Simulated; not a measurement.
# H₂ on a two-dimensional sheet of Te₂Mo of the 1H type: a line through an energy map, part 4 of 4

Aim: follow the energy of H₂ on a two-dimensional sheet of Te₂Mo of the 1H type (12 atoms of substrate and one adsorbate in a 2 × 2 cell) along one coordinate, distance H13-H14, with the other held at height of the H2 axis above the plane of Te5 = 1.41 Å.

DFT PBE+D3(BJ), scalar-relativistic, plane waves, PAW.

## (7) Grid point (2.235 Å, 1.41 Å)

Input file input.yaml:

```yaml
crystal:
  lattice:
    - [7.0087633048, 0.0, 0.0]
    - [-3.5043816524, 6.069767071, 0.0]
    - [0.0, 0.0, 21.6334866944]
  atoms:
    - { symbol: Mo, position: [0.0, 0.0, 0.2688768311] }
    - { symbol: Mo, position: [0.0, 0.5, 0.2688768311] }
    - { symbol: Mo, position: [0.5, 0.0, 0.2688768311] }
    - { symbol: Mo, position: [0.5, 0.5, 0.2688768311] }
    - { symbol: Te, position: [0.1666666667, 0.3333333333, 0.352855127] }
    - { symbol: Te, position: [0.1666666667, 0.8333333333, 0.352855127] }
    - { symbol: Te, position: [0.6666666667, 0.3333333333, 0.352855127] }
    - { symbol: Te, position: [0.6666666667, 0.8333333333, 0.352855127] }
    - { symbol: Te, position: [0.1666666667, 0.3333333333, 0.1848985352] }
    - { symbol: Te, position: [0.1666666667, 0.8333333333, 0.1848985352] }
    - { symbol: Te, position: [0.6666666667, 0.3333333333, 0.1848985352] }
    - { symbol: Te, position: [0.6666666667, 0.8333333333, 0.1848985352] }
    - { symbol: H, position: [0.7572234166, 0.8333333333, 0.4180318606] }
    - { symbol: H, position: [1.0761099167, 0.8333333333, 0.4180318606] }
basis:
  ecutwfc: 420
kpoints:
  mp_grid: { grid: [6, 6, 1] }
hamiltonian:
  xc: pbe
  dispersion: d3bj
scf:
  occupations: { method: gaussian, width: 0.05 }
output:
  forces: true
  eigenvalues: true
  write_density: true
  write_potential: true
  elf: true
  volumetric_format: npy
efield:
  axis: 3
  dipole_correction: true
  ramp_width: 0.04
```

Started as:

```bash
$ dft run input.yaml --threads 4 --pin off --max-ram 12288MiB --backend cpu --events-out ev --progress --plain --runs-dir out
```

Standard output:

```text
Warning: RAYON_NUM_THREADS=4 ignored (pool sized by the plan → 4); use --threads N
Engine: dft, x86_64-unknown-linux-gnu
Pseudopotentials: kind: paw
Pseudopotential: Mo, paw, valence charge 14, recommended cutoff 420 eV (normal), Mo.paw
Pseudopotential: Te, paw, valence charge 16, recommended cutoff 420 eV (normal), Te.paw
Pseudopotential: H, paw, valence charge 1, recommended cutoff 420 eV (normal), H.paw
Functional definition: PBE
  parameter kappa = 0.804
  parameter beta = 0.06672455060314922
  exchange = pbe_x(kappa = kappa, mu = beta*pi^2/3)
  correlation = pbe_c(beta = beta)
Crystal: 14 atoms, lattice volume = 920.322 Å³
Basis set: ecut = 420 eV, 18007 PW (Γ), exchange–correlation on 96×96×300 points (8 copies of the dense FFT grid, shifted against one another)
Bands: 112, of which v1, the nominal top of the filled ones, is band 93 counted from 1 (92 counted from 0)
Symmetry: 2 space group operations
Space group: Cm (ITA 8), of the structure as read, at distance tolerance 9.7e-5 Å
k-points: 13 of 36 (time reversal used)
Non-local potential: Mo, projectors of the file, l = 0: 3, l = 1: 2, l = 2: 2, l = 3: 1
Non-local potential: Te, projectors of the file, l = 0: 2, l = 1: 2, l = 2: 2, l = 3: 2
Non-local potential: H, projectors of the file, l = 0: 2, l = 1: 1
PAW form: soft (Blöchl's): semilocal exchange-correlation on the pseudo side does not see the compensation charge
PAW one-centre angular grid: Mo, 590 points (default); XC on 64 Gauss nodes
PAW one-centre angular grid: Te, 590 points (default); XC on 64 Gauss nodes
PAW one-centre angular grid: H, 110 points (default); XC on 64 Gauss nodes
Initial density: superposition of atomic densities (neutral atoms: chi_scale 0, normalization atom), corrected by the library's trained network
Initial wavefunctions: pseudopotential atomic-orbital guess
Functional: x = pbe(κ = 0.804, μ = 0.2195149727645171), c = pbe(β = 0.06672455060314922)
SCF iter   1: F=—  HF=-75699.231297 eV  |F-HF|=—  |Δ(HF+E_count)|=         —  Δρ=5.28e-3  dr2=4.04e-1  ethr=1.77e-3  p=0.039 e·Å  D=7.70e-3 V/Å  ΔV_dip=-0.17 eV  dr2_dipole=5.34e-3  V_vac-E_F(+/−)=3.87/4.04 eV  ⟨swp⟩=9.1  Hψ=6408  notcnv=0  defer=15
efield: sawtooth ramp at fractional position 0.7815 (placed from the atoms, in the widest stretch of the axis that holds none; the zero of the levels goes with the place), width 0.0400; the density the first Hamiltonian is built on has a dipole p = 0.039 e·Å; the dipole correction subtracts the counter field D = 7.70e-3 V/Å, which shifts the + side's vacuum level by -0.17 eV against the − side's; the planar-averaged density in the ramp window peaks in size at 4.1e-5 e/Å³
preconditioner: auto → LDOS  [metal: Δε(μ)=0.018 eV  Ē_g=7.237 eV  σ=0.050 eV  W_gap=0.20  n_scr=140 (ndim 8)  ℏωp=10.5 eV  f_vac=0.645  D(μ)=5.66/eV (n_scr^D=12)  β→1.0]
SCF iter   2: F=—  HF=-75699.215538 eV  |F-HF|=—  |Δ(HF+E_count)|=   1.58e-2  Δρ=2.63e-3  dr2=1.69e-1  ethr=2.17e-4  p=0.113 e·Å  D=2.23e-2 V/Å  ΔV_dip=-0.48 eV  dr2_dipole=7.19e-3  V_vac-E_F(+/−)=3.25/3.73 eV  ⟨swp⟩=3.0  Hψ=3035  notcnv=0  defer=143
SCF iter   3: F=—  HF=-75699.191980 eV  |F-HF|=—  |Δ(HF+E_count)|=   2.36e-2  Δρ=8.23e-4  dr2=1.26e-2  ethr=9.07e-5  p=0.117 e·Å  D=2.29e-2 V/Å  ΔV_dip=-0.50 eV  dr2_dipole=2.10e-5  V_vac-E_F(+/−)=3.29/3.79 eV  ⟨swp⟩=2.5  Hψ=2587  notcnv=0  defer=143
SCF iter   4: F=—  HF=-75699.190326 eV  |F-HF|=—  |Δ(HF+E_count)|=   1.65e-3  Δρ=2.91e-4  dr2=1.97e-3  ethr=6.78e-6  p=0.126 e·Å  D=2.48e-2 V/Å  ΔV_dip=-0.54 eV  dr2_dipole=5.08e-5  V_vac-E_F(+/−)=3.24/3.77 eV  ⟨swp⟩=2.8  Hψ=2494  notcnv=0  defer=143
SCF iter   5: F=—  HF=-75699.190076 eV  |F-HF|=—  |Δ(HF+E_count)|=   2.50e-4  Δρ=1.22e-4  dr2=3.54e-4  ethr=1.06e-6  p=0.130 e·Å  D=2.56e-2 V/Å  ΔV_dip=-0.55 eV  dr2_dipole=3.66e-5  V_vac-E_F(+/−)=3.22/3.77 eV  ⟨swp⟩=2.0  Hψ=2151  notcnv=0  defer=143
SCF iter   6: F=—  HF=-75699.190049 eV  |F-HF|=—  |Δ(HF+E_count)|=   2.65e-5  Δρ=5.78e-5  dr2=8.86e-5  ethr=1.90e-7  p=0.131 e·Å  D=2.58e-2 V/Å  ΔV_dip=-0.56 eV  dr2_dipole=3.90e-6  V_vac-E_F(+/−)=3.21/3.77 eV  ⟨swp⟩=2.8  Hψ=2772  notcnv=0  defer=143
SCF iter   7: F=—  HF=-75699.190237 eV  |F-HF|=—  |Δ(HF+E_count)|=   1.88e-4  Δρ=2.34e-5  dr2=1.36e-5  ethr=4.77e-8  p=0.131 e·Å  D=2.58e-2 V/Å  ΔV_dip=-0.56 eV  dr2_dipole=1.46e-6  V_vac-E_F(+/−)=3.21/3.77 eV  ⟨swp⟩=2.0  Hψ=1835  notcnv=0  defer=143
SCF iter   8: F=—  HF=-75699.190239 eV  |F-HF|=—  |Δ(HF+E_count)|=   1.99e-6  Δρ=9.02e-6  dr2=1.49e-6  ethr=7.30e-9  p=0.131 e·Å  D=2.58e-2 V/Å  ΔV_dip=-0.56 eV  dr2_dipole=2.10e-7  V_vac-E_F(+/−)=3.21/3.77 eV  ⟨swp⟩=2.0  Hψ=1747  notcnv=0  defer=143
SCF iter   9: F=—  HF=-75699.190240 eV  |F-HF|=—  |Δ(HF+E_count)|=   1.06e-6  Δρ=3.10e-6  dr2=1.81e-7  ethr=8.04e-10  p=0.131 e·Å  D=2.57e-2 V/Å  ΔV_dip=-0.56 eV  dr2_dipole=1.07e-8  V_vac-E_F(+/−)=3.22/3.77 eV  ⟨swp⟩=2.1  Hψ=2227  notcnv=0  defer=143
SCF iter  10: F=-75699.190241 eV  HF=-75699.190241 eV  |F-HF|=6.61e-8  |Δ(HF+E_count)|=   7.14e-8  Δρ=1.19e-6  dr2=2.38e-8  ethr=5.38e-11  p=0.131 e·Å  D=2.57e-2 V/Å  ΔV_dip=-0.56 eV  dr2_dipole=1.07e-9  V_vac-E_F(+/−)=3.22/3.77 eV  ⟨swp⟩=23.3  Hψ=11517  notcnv=0
SCF 1 converged in 10 iterations: F = -75699.190241 eV  dr2 = 2.38e-8
WARN: The output density's exchange-correlation potential varies sharply where the density is thin. Do not read a vacuum level from v_tot or v_xc, or from such a field of the output density. On a cell that repeats whose density bears no net charge and no dipole along the vacuum's axis use v_es (v_loc + v_h of the components); under efield.dipole_correction with no amplitude use v_es + v_field, which holds any external_charges[].barrier, or the levels of the report's work_function block, which leave it out; under a non-zero efield.amplitude the vacuum is tilted and has no level; on a cell that repeats and bears such a dipole with no correction it is tilted too, and efield.dipole_correction with no amplitude gives each side of its ramp a level where efield: is served; in a cell that repeats whose density bears a net charge (total_charge, or a fill off its count) it is curved and has none; of a slab under crystal.periodic whose density bears no net charge use v_es, which has a level on each side, short of where the two are joined; of another it falls or rises all the way out and has none; of a slab beside external_charges read slab_vacuum_level instead, which it has where they leave it neutral. The grid or the basis barely resolves most such structure, and the values can differ between equally converged runs; as a rule a tighter scf.convergence.dr2_threshold does not remove it. Where the density itself ripples (under the LDA too) a higher basis.ecutwfc lessens it. The files hold the spikes' plane waves up to the density's cutoff. Files: v_tot_of_output_density and the like, and their columns of v_z.tsv (output.write_potential); v_xc_of_output_density and the like, and their columns of v_comp_z.tsv (output.write_potential_components). Measured: with its Gaussian average of σ = 0.25 Å subtracted twice, the exchange-correlation potential is over 0.1 eV at 1 of the grid points where the equally averaged density (valence and model cores) is under 1e-3 e/Å³, and 0.104 eV at the most among them, at an averaged density of 3.3e-8 e/Å³. The input density's (outcome.potential() and, of a run that writes arrays, v_tot and v_xc) is over 0.1 eV, so measured, at 5 points of its own thin density, 0.116 eV at the most. See output.write_potential in the manual, Limitations
SCF converged after 10 iterations
Free energy (F): -75699.190241 eV
Harris-Foulkes:  -75699.190241 eV  (|F-HF|=6.61e-8)
Internal energy: -75699.180020 eV  (E = F + TS)
E sigma→0 (E₀):  -75699.185130 eV
Entropy (-TS):   -0.010221 eV (-0.730 meV/atom)
Fermi energy:    2.129982 eV
Dipole field:    D = 0.025704 V/Å  (p = 0.130730 e·Å, saw-weighted, corrected)
Work function:   Φ+ = 3.2156 eV   Φ− = 3.7716 eV
Levels:          The Fermi level and band energies are counted from a zero that moves with the ramp; work functions are not
--- Per-component energies (eV) ---
  E_band       = -4400.456438
  E_kinetic    = 3251.585971
  E_local      = -157826.959563  (includes V_loc(G=0)·N_el)
  E_nonlocal   = -1899.392399
  E_hartree    = 78736.572788
  E_xc         = -1749.777361
  E_vxc        = -1777.378936  (∫ρ·V_xc dr)
  E_paw        = -50110.880009  (= ΣΔE_a)
  E_vpaw       = -3624.690624  (= ΣTr[D̂ρ^β])
  E_aug_tail   = -0.003869  (compensation charges beyond the density's cutoff)
  E_efield     = 0.001680  (sawtooth field / dipole correction)
  E_vefield    = 3.208010  (∫n·V_field dr)
  E_ewald      = 53904.652233
  E_disp       = -4.979492  (pairwise vdW)
  E_smearing   = -0.010221  (= −TS)
  E_closure    = -0.000000  (closes the sum)
  Σ components = -75699.190241   (vs F -75699.190241, Δ=0.00e0)
--- Forces (eV/Å), atoms counted from 1 ---
  atom   1  Mo     0.00000000    -0.42198169     0.57918100
  atom   2  Mo    -0.13528324     0.18991948     0.13063500
  atom   3  Mo    -0.00000000     0.25807992    -0.97823824
  atom   4  Mo     0.13528324     0.18991948     0.13063500
  atom   5  Te     0.00000000    -0.04225164     0.24069514
  atom   6  Te     1.22753820    -0.12278302    -3.35328498
  atom   7  Te     0.00000000     0.08880257     0.22458414
  atom   8  Te    -1.22753820    -0.12278302    -3.35328498
  atom   9  Te    -0.00000000    -0.01983283    -0.16168244
  atom  10  Te     0.00539785     0.12971347    -0.04166219
  atom  11  Te     0.00000000    -0.13274873     0.08882467
  atom  12  Te    -0.00539785     0.12971347    -0.04166219
  atom  13  H      1.86753632    -0.06187728     3.26764353
  atom  14  H     -1.86753632    -0.06187728     3.26764353
  max |Σ_I F_I| component: 2.70e-5 eV/Å
--- Band table (eV; the first three rows and the last of 13) ---
  k-point 0: bands = ["-59.6342", "-59.6291", "-59.5752", "-59.4642", "-36.3516", "-36.3472", "-36.2771", "-36.2738", "-36.2445", "-36.2349", "-36.1650", "-36.1533", "-36.1489", "-36.1398", "-35.5786", "-35.5779", "-35.5526", "-35.5482", "-35.5391", "-35.5379", "-35.5252", "-35.5233", "-35.5156", "-35.5139", "-35.5050", "-35.4965", "-35.4953", "-35.4881", "-35.4854", "-35.4839", "-35.4786", "-35.4764", "-35.4762", "-35.4632", "-35.4583", "-35.4556", "-35.4388", "-35.4382", "-35.4358", "-35.4325", "-35.4284", "-35.4188", "-35.3995", "-35.3952", "-33.8241", "-33.7901", "-33.7771", "-33.7500", "-33.7265", "-33.7011", "-33.6745", "-33.6665", "-33.6415", "-33.6398", "-33.5300", "-33.4939", "-12.2840", "-11.1271", "-10.8996", "-10.0522", "-9.6557", "-9.4470", "-9.4463", "-9.3856", "-5.8820", "-4.8632", "-4.6683", "-4.5983", "-4.4929", "-3.8619", "-3.7933", "-3.6151", "-3.1289", "-2.3788", "-1.8886", "-1.7074", "-1.3816", "-1.3191", "-1.3147", "-0.8501", "-0.7888", "-0.6274", "-0.6223", "-0.0201", "0.0418", "0.1443", "0.1448", "0.1878", "0.2975", "0.6017", "0.6164", "0.6757", "2.3363", "2.4668", "2.5036", "2.5726", "2.7532", "2.7611", "3.0011", "3.2233", "3.9423", "4.0048", "4.1814", "4.3560", "4.3777", "4.4149", "4.5275", "4.5449", "4.6205", "4.7739", "4.8365", "4.8866"]
  k-point 1: bands = ["-59.6341", "-59.6291", "-59.5752", "-59.4643", "-36.3516", "-36.3472", "-36.2770", "-36.2738", "-36.2445", "-36.2349", "-36.1650", "-36.1532", "-36.1488", "-36.1398", "-35.5784", "-35.5779", "-35.5525", "-35.5482", "-35.5390", "-35.5374", "-35.5250", "-35.5231", "-35.5145", "-35.5132", "-35.5048", "-35.4967", "-35.4961", "-35.4892", "-35.4855", "-35.4844", "-35.4787", "-35.4769", "-35.4758", "-35.4632", "-35.4582", "-35.4552", "-35.4393", "-35.4379", "-35.4359", "-35.4330", "-35.4285", "-35.4188", "-35.3997", "-35.3953", "-33.8209", "-33.7860", "-33.7765", "-33.7432", "-33.7217", "-33.7039", "-33.6752", "-33.6666", "-33.6479", "-33.6441", "-33.5345", "-33.4949", "-12.2148", "-11.0676", "-10.9074", "-10.1899", "-9.6754", "-9.6066", "-9.4580", "-9.3915", "-5.8407", "-4.8116", "-4.4558", "-4.3607", "-4.3417", "-3.7532", "-3.5559", "-3.5467", "-3.0934", "-2.3578", "-1.8945", "-1.7051", "-1.4962", "-1.4636", "-1.2520", "-0.9292", "-0.8384", "-0.7352", "-0.5528", "-0.3500", "-0.2866", "-0.0885", "-0.0109", "0.1177", "0.3383", "0.5146", "0.6303", "0.6843", "2.2347", "2.3417", "2.5268", "2.5619", "2.7168", "2.7355", "3.1570", "3.1923", "3.5222", "3.8545", "3.9504", "3.9866", "4.0905", "4.2793", "4.2956", "4.5077", "4.5926", "4.8578", "5.1173", "5.3261"]
  k-point 2: bands = ["-59.6340", "-59.6291", "-59.5753", "-59.4643", "-36.3516", "-36.3471", "-36.2770", "-36.2738", "-36.2445", "-36.2349", "-36.1649", "-36.1532", "-36.1488", "-36.1397", "-35.5781", "-35.5780", "-35.5523", "-35.5481", "-35.5387", "-35.5365", "-35.5248", "-35.5228", "-35.5119", "-35.5116", "-35.5041", "-35.4980", "-35.4971", "-35.4918", "-35.4856", "-35.4856", "-35.4792", "-35.4778", "-35.4751", "-35.4632", "-35.4581", "-35.4545", "-35.4401", "-35.4375", "-35.4359", "-35.4340", "-35.4286", "-35.4188", "-35.4002", "-35.3955", "-33.8142", "-33.7769", "-33.7756", "-33.7242", "-33.7100", "-33.7087", "-33.6792", "-33.6689", "-33.6633", "-33.6538", "-33.5437", "-33.4969", "-12.0449", "-10.9347", "-10.9229", "-10.4457", "-9.9624", "-9.7117", "-9.4793", "-9.4034", "-5.7497", "-4.7387", "-4.0925", "-3.9807", "-3.6095", "-3.4867", "-3.3755", "-3.1619", "-2.7674", "-2.2869", "-1.9837", "-1.9335", "-1.7748", "-1.6179", "-1.4928", "-1.1792", "-1.0899", "-1.0588", "-0.9446", "-0.5913", "-0.4060", "-0.2538", "-0.2168", "-0.0128", "0.3178", "0.3194", "0.6329", "0.6539", "2.0322", "2.0978", "2.3793", "2.6035", "2.7126", "2.7822", "2.8707", "3.0752", "3.1811", "3.1822", "3.3466", "3.4306", "3.9121", "4.2684", "4.3410", "4.5792", "4.6820", "5.2199", "5.6429", "5.8161"]
  k-point 12: bands = ["-59.6316", "-59.6315", "-59.5752", "-59.4643", "-36.3499", "-36.3488", "-36.2756", "-36.2748", "-36.2411", "-36.2384", "-36.1604", "-36.1573", "-36.1449", "-36.1445", "-35.5766", "-35.5753", "-35.5513", "-35.5508", "-35.5382", "-35.5352", "-35.5245", "-35.5224", "-35.5157", "-35.5142", "-35.5035", "-35.4988", "-35.4894", "-35.4889", "-35.4884", "-35.4858", "-35.4842", "-35.4773", "-35.4746", "-35.4636", "-35.4601", "-35.4546", "-35.4391", "-35.4363", "-35.4357", "-35.4332", "-35.4311", "-35.4191", "-35.3980", "-35.3977", "-33.7995", "-33.7932", "-33.7532", "-33.7275", "-33.7168", "-33.6994", "-33.6942", "-33.6827", "-33.6580", "-33.6439", "-33.5382", "-33.5091", "-11.7690", "-11.4500", "-10.6141", "-10.3897", "-10.0496", "-9.7910", "-9.7754", "-9.2538", "-5.3549", "-5.0621", "-3.9520", "-3.5829", "-3.5320", "-3.2261", "-2.9448", "-2.7788", "-2.5110", "-2.4539", "-2.3785", "-2.0910", "-1.9206", "-1.8823", "-1.7852", "-1.4029", "-1.2111", "-1.0645", "-0.8856", "-0.8048", "-0.3864", "-0.2943", "-0.2081", "-0.0714", "0.2891", "0.3378", "0.5334", "0.8092", "1.6214", "2.1984", "2.2993", "2.3624", "2.6764", "2.7591", "2.8220", "2.9245", "3.0108", "3.0713", "3.1644", "3.1975", "3.8794", "4.1282", "4.3666", "4.5724", "5.1338", "5.2636", "5.6353", "5.8888"]
```

Wall time 35 s (4 threads of Intel Xeon Platinum 8488C (Sapphire Rapids), shared host); peak memory 2.7 GiB.

From the log: work function 3.22 eV (top face), 3.77 eV (bottom face); dipole along +c 0.131 e·Å per cell.

The maps below are laid out on this run's own conventional cell (a, b, c = 12.140, 7.009, 21.633 Å).

Density in a lattice plane of the grid's cell (edges 12.14 and 21.63 Å, at 0.000 of the third edge), which holds Mo and Te.

Ten even steps from '0' (0.00 e/Å³) to '9' (12.07 e/Å³):
```
00000000000000
00000000000000
00000100000010
00002600000260
40000004000000
20000002000000
00003900000390
00000000000000
00000000000000
00000000000000
00000000000000
00000000000000
00000000000000
00000000000000
00000000000000
00000000000000
00000000000000
00000000000000
00000000000000
00000000000000
```
Columns run along the first of these edges and rows up along the second, over one cell in 14 and 20 even steps from the bottom left corner. Atoms in the plane (fractional): Mo at (0.00, 0.73), Mo at (0.50, 0.73), Te at (0.83, 0.65), Te at (0.33, 0.65), Te at (0.83, 0.82), Te at (0.33, 0.82).

ELF in the same plane.

Ten even steps from '0' (0.00) to '9' (0.79):
```
00001100000010
00009920000992
01047670104767
23143072314307
84345448334544
92236638224663
23142072214207
01039870003987
01105720000671
00000000000000
00000000000000
00000000000000
00000000000000
00000000000000
00000000000000
00000000000000
00000000000000
00000000000000
00000000000000
00000000000000
```
Columns run along the first of these edges and rows up along the second, over one cell in 14 and 20 even steps from the bottom left corner. Atoms in the plane (fractional): Mo at (0.00, 0.73), Mo at (0.50, 0.73), Te at (0.83, 0.65), Te at (0.33, 0.65), Te at (0.83, 0.82), Te at (0.33, 0.82).

Both are smooth fields of the valence electrons: close to the nuclei they are not physical.

The highest ELF values outside the cores: 1.00 at H; 0.87 beside Te, off the lines to its neighbours, 1.5 Å from Te; 0.68 on the Te–Mo line, 1.2 Å from Te.

## (8) Grid point (2.650 Å, 1.41 Å)

input.yaml: that of step 7 with these lines changed.

```diff
@@ -18,4 +18,4 @@
     - { symbol: Te, position: [0.6666666667, 0.8333333333, 0.1848985352] }
-    - { symbol: H, position: [0.7572234166, 0.8333333333, 0.4180318606] }
-    - { symbol: H, position: [1.0761099167, 0.8333333333, 0.4180318606] }
+    - { symbol: H, position: [0.727617623, 0.8333333333, 0.4180318606] }
+    - { symbol: H, position: [1.1057157103, 0.8333333333, 0.4180318606] }
 basis:
@@ -32,6 +32,2 @@
   eigenvalues: true
-  write_density: true
-  write_potential: true
-  elf: true
-  volumetric_format: npy
 efield:
```

Started as:

```bash
$ dft run input.yaml --threads 4 --pin off --max-ram 12288MiB --backend cpu --events-out ev --progress --plain --runs-dir out
```

Standard output, cut to the lines that bear on the results:

```text
[...]
SCF converged after 10 iterations
Free energy (F): -75698.390993 eV
[...]
E sigma→0 (E₀):  -75698.384741 eV
Entropy (-TS):   -0.012504 eV (-0.893 meV/atom)
Fermi energy:    2.191924 eV
Dipole field:    D = 0.035002 V/Å  (p = 0.178022 e·Å, saw-weighted, corrected)
Work function:   Φ+ = 3.0432 eV   Φ− = 3.8005 eV
[...]
  atom   2  Mo    -0.10145714     0.26649652     0.12559373
  atom   3  Mo    -0.00000000     0.06978609    -0.71607793
  atom   4  Mo     0.10145714     0.26649652     0.12559373
  atom   5  Te     0.00000000    -0.02234824     0.34065368
  atom   6  Te     1.39203470    -0.10724047    -5.53263274
  atom   7  Te     0.00000000     0.10265220     0.28537760
  atom   8  Te    -1.39203470    -0.10724047    -5.53263274
[...]
--- Band table (eV; the first three rows and the last of 13) ---
[...]
```

Run time: 25 s. Hardware: 4 threads of Intel Xeon Platinum 8488C (Sapphire Rapids), shared host; peak memory 2.6 GiB.

From the log: work function 3.04 eV (top face), 3.80 eV (bottom face); dipole along +c 0.178 e·Å per cell.

## (9) What came out

This closing draws on all 4 parts.

| distance H13-H14 (Å) | step | energy (eV) | slope (eV per Å) | band gap on the k-mesh (eV) | dipole moment (e·Å) |
| --- | --- | --- | --- | --- | --- |
| 0.650 | – | 0.26 | −5.1 | 1.16 | 0.053 |
| 0.750 | 3 | 0.0 | −0.7 | 1.16 | 0.046 |
| 0.919 | 4 | 0.18 | 2.1 | 1.08 | 0.034 |
| 1.181 | 5 | 0.8 | 2.5 | 0.79 | 0.022 |
| 1.495 | – | 1.5 | 1.9 | 0.35 | 0.031 |
| 1.849 | 6 | 2.2 | 1.7 | 0.00 | 0.071 |
| 2.235 | 7 | 2.9 | 1.9 | 0.00 | 0.131 |
| 2.650 | 8 | 3.7 | 1.9 | 0.00 | 0.178 |

Energies count from the lowest point of the line. Rows without a step come from runs not printed here or follow by symmetry. Slopes come from the forces (and the stress, where the cell changes), not from differences of energies.

The lowest point of the line is at 0.750 Å. The highest point computed, at 2.650 Å, lies 3.7 eV above the lowest. The gap on the mesh reads zero on part of the line; semilocal functionals close small gaps early. This is one cut through a surface in two coordinates; the map's lowest point lies off it. The gap on the mesh closes on part of the grid. The runs have no spin polarisation; an open-shell atom or a torn bond's fragment regains its moment more than about 2.3 Å from its partners, so points where that holds lie too high, by up to some tenths of an eV; an intact closed-shell molecule is not affected. Spin-orbit coupling is left out, which matters for the bands of Te.
